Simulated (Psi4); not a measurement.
**BH2SO2 (SMILES OB(O)[S]) at UTPSSh/def2-SVPD**

What is the energy change on altering one bond length of BH2SO2 at UTPSSh/def2-SVPD? 

The results are computed with Psi4 1.11.

## Step 1: Starting point

BH2SO2 has 6 atoms, charge 0, and is taken as a doublet. As SMILES, `OB(O)[S]`. Geometry: relaxed at PBE0-D4/def2-TZVP. This is one conformer, not always the lowest.

Bond lengths: O1–B2 1.365 Å, B2–O3 1.355 Å, B2–S4 1.820 Å, O1–H5 0.959 Å, O3–H6 0.962 Å. Angles: O1–B2–O3 119.9°, O1–B2–S4 121.8°, O3–B2–S4 118.3°, B2–O1–H5 115.3°, B2–O3–H6 112.1°.

## Step 2: The energy at UTPSSh/def2-SVPD

File input.json:

```json
{
  "schema_name": "qcschema_input",
  "schema_version": 1,
  "molecule": {
    "schema_name": "qcschema_molecule",
    "schema_version": 2,
    "symbols": ["O", "B", "O", "S", "H", "H"],
    "geometry": [0.31520632, 1.9809999, -0.72111949, -0.2490659, -0.44276283, -0.04006219, 1.14347328, -1.62251885, 1.75631146, -2.84838419, -2.17299607, -1.48343501, -0.74927641, 2.69437151, -2.0023538, 2.46798232, -0.5582251, 2.40335369],
    "molecular_charge": 0,
    "molecular_multiplicity": 2,
    "fix_symmetry": "c1"
  },
  "driver": "energy",
  "model": {
    "method": "tpssh",
    "basis": "def2-SVPD"
  },
  "keywords": {
    "reference": "uks",
    "puream": true,
    "e_convergence": 1e-09,
    "d_convergence": 1e-08,
    "scf_type": "pk",
    "dft_radial_points": 99,
    "dft_spherical_points": 590,
    "maxiter": 200,
    "scf_properties": ["DIPOLE", "MAYER_INDICES", "LOWDIN_CHARGES"]
  }
}
```

Started as:

```
$ psi4 --qcschema input.json -n 1 --memory 1600MB
```

stdout, cut to the lines that bear on the results:

```text
[...]
  Running in c1 symmetry.
[...]
  Nuclear repulsion =  137.893531538266018
[...]
  Multiplicity = 2
[...]
  Nalpha       = 20
  Nbeta        = 19
[...]
    Number of basis functions: 109
[...]
   @UKS iter   1:  -574.23272003650459   -1.81022e-01   8.40738e-03 ADIIS/DIIS
[...]
   @UKS iter  14:  -574.56636213335264   -3.18323e-12   5.59672e-09 DIIS
[...]
   @S^2 Observed:                7.542007138E-01
[...]
    Orbital Energies [Eh]
    ---------------------
    Alpha Occupied:
       1A    -88.729851     2A    -19.104217     3A    -19.093563
       4A     -7.891737     5A     -6.777919     6A     -5.855415
       7A     -5.842666     8A     -5.837847     9A     -1.029617
      10A     -0.997134    11A     -0.714508    12A     -0.569129
      13A     -0.543750    14A     -0.427176    15A     -0.398226
      16A     -0.374601    17A     -0.338122    18A     -0.327979
      19A     -0.304969    20A     -0.267118
    Alpha Virtual:
      21A     -0.015474    22A      0.018740    23A      0.021043
      24A      0.040609    25A      0.058695    26A      0.059526
[...]
  @UKS Final Energy:  -574.56636213335264
   => Energetics <=
    Nuclear Repulsion Energy =            137.8935315382660178
    One-Electron Energy =               -1065.0735694319587310
    Two-Electron Energy =                 395.7159315469832563
    DFT Exchange-Correlation Energy =     -43.1022557866430276
    Empirical Dispersion Energy =           0.0000000000000000
    VV10 Nonlocal Energy =                  0.0000000000000000
    Total Energy =                       -574.5663621333525271
[...]
 Multipole Moments:
 ------------------------------------------------------------------------------------
     Multipole            Electronic (a.u.)      Nuclear  (a.u.)        Total (a.u.)
 ------------------------------------------------------------------------------------
 L = 1.  Multiply by 2.5417464519 to convert [e a0] to [Debye]
 Dipole X            :         -1.1610066            1.3946084            0.2336017
 Dipole Y            :         -1.0168344            1.6910489            0.6742145
 Dipole Z            :         -0.5264507            0.4044368           -0.1220139
 Magnitude           :                                                    0.7238939
[...]
```

The result, in JSON:

```text
{
 "driver": "energy",
 "model": {
  "method": "tpssh",
  "basis": "def2-SVPD"
 },
 "success": true,
 "return_result": -574.5663621333526,
 "properties": {
  "calcinfo_nbasis": 109,
  "calcinfo_nmo": 109,
  "calcinfo_nalpha": 20,
  "calcinfo_nbeta": 19,
  "calcinfo_natom": 6,
  "nuclear_repulsion_energy": 137.89353153826602,
  "return_energy": -574.5663621333526,
  "scf_one_electron_energy": -1065.0735694319587,
  "scf_two_electron_energy": 395.71593154698326,
  "scf_xc_energy": -43.10225578664303,
  "scf_dipole_moment": [0.23360170822407444, 0.6742144844055458, -0.1220138925968437],
  "scf_total_energy": -574.5663621333526,
  "scf_iterations": 14
 }
}
```

Wall time 68 s (1 thread of INTEL XEON PLATINUM 8581C at 2.10GHz (Emerald Rapids), shared host); peak memory 0.57 GiB.

## Step 3: The distorted shape, same level

File input.inp:

```
memory 1600 MB

molecule mol {
  0 2
  O      0.211585     1.240667    -0.435654
  B     -0.131800    -0.234300    -0.021200
  O      0.605100    -0.858600     0.929400
  S     -1.507300    -1.149900    -0.785000
  H     -0.351715     1.618167    -1.113654
  H      1.306000    -0.295400     1.271800
  symmetry c1
}

set {
  basis def2-SVPD
  reference uks
  puream true
  e_convergence 1e-09
  d_convergence 1e-08
  scf_type pk
  dft_radial_points 99
  dft_spherical_points 590
  maxiter 200
}

energy_value, wavefunction = energy("tpssh", return_wfn=True)
oeprop(wavefunction, "LOWDIN_CHARGES", "QUADRUPOLE", "MAYER_INDICES", title="TPSSH")
print_variables()
```

Started as:

```
$ psi4 input.inp input.out -n 1
```

input.out, cut to the lines that bear on the results:

```text
[...]
  Running in c1 symmetry.
[...]
  Nuclear repulsion =  132.970212718531684
[...]
  Multiplicity = 2
[...]
  Nalpha       = 20
  Nbeta        = 19
[...]
    Number of basis functions: 109
[...]
   @UKS iter   1:  -574.22669833576799   -3.35353e-01   8.26539e-03 DIIS/ADIIS
[...]
   @UKS iter  14:  -574.54728853467850   -1.03455e-11   5.21176e-09 DIIS
[...]
   @S^2 Observed:                7.543110581E-01
[...]
  @UKS Final Energy:  -574.54728853467850
   => Energetics <=
    Nuclear Repulsion Energy =            132.9702127185316840
    One-Electron Energy =               -1055.2316652977233389
    Two-Electron Energy =                 390.7346698069168269
    DFT Exchange-Correlation Energy =     -43.0205057624036300
    Empirical Dispersion Energy =           0.0000000000000000
    VV10 Nonlocal Energy =                  0.0000000000000000
    Total Energy =                       -574.5472885346785006
[...]
 Multipole Moments:
 ------------------------------------------------------------------------------------
     Multipole            Electronic (a.u.)      Nuclear  (a.u.)        Total (a.u.)
 ------------------------------------------------------------------------------------
 L = 1.  Multiply by 2.5417464519 to convert [e a0] to [Debye]
 Dipole X            :         -1.2735789            1.4273397            0.1537608
 Dipole Y            :         -1.4955041            1.8316415            0.3361374
 Dipole Z            :         -0.3929350            0.3649311           -0.0280038
 Magnitude           :                                                    0.3706953
 L = 2.  Multiply by 1.3450342976 to convert [e a0^2] to [Debye ang]
 Quadrupole XX       :       -142.8863129          121.0801641          -21.8061489
 Quadrupole XY       :        -65.6578957           64.8511319           -0.8067638
[...]
```

Run time: 67 s. Hardware: 1 thread of INTEL XEON PLATINUM 8581C at 2.10GHz (Emerald Rapids), shared host; peak memory 0.57 GiB.

## Step 4: Outcome

At UTPSSh/def2-SVPD:

| quantity | value |
| --- | --- |
| first shape: total energy | -574.56636 Eh |
| first shape: dipole moment | 1.84 D |
| first shape: HOMO energy (highest over α and β) | -6.90 eV |
| first shape: LUMO energy (lowest over α and β) | -5.13 eV |
| first shape: ⟨S²⟩ | 0.754 |
| distorted shape: total energy | -574.54729 Eh |
| distorted shape: dipole moment | 0.94 D |
| distorted shape: HOMO energy (highest over α and β) | -7.11 eV |
| distorted shape: LUMO energy (lowest over α and β) | -5.32 eV |
| distorted shape: ⟨S²⟩ | 0.754 |
| energy change with the O1–B2 bond stretched from 1.365 to 1.570 Å | 0.519 eV |

**Reading.** With the O1–B2 bond stretched from 1.365 to 1.570 Å the energy rises by 0.52 eV (50.1 kJ/mol). The first shape isn't relaxed at this level, so the change isn't measured from a minimum.
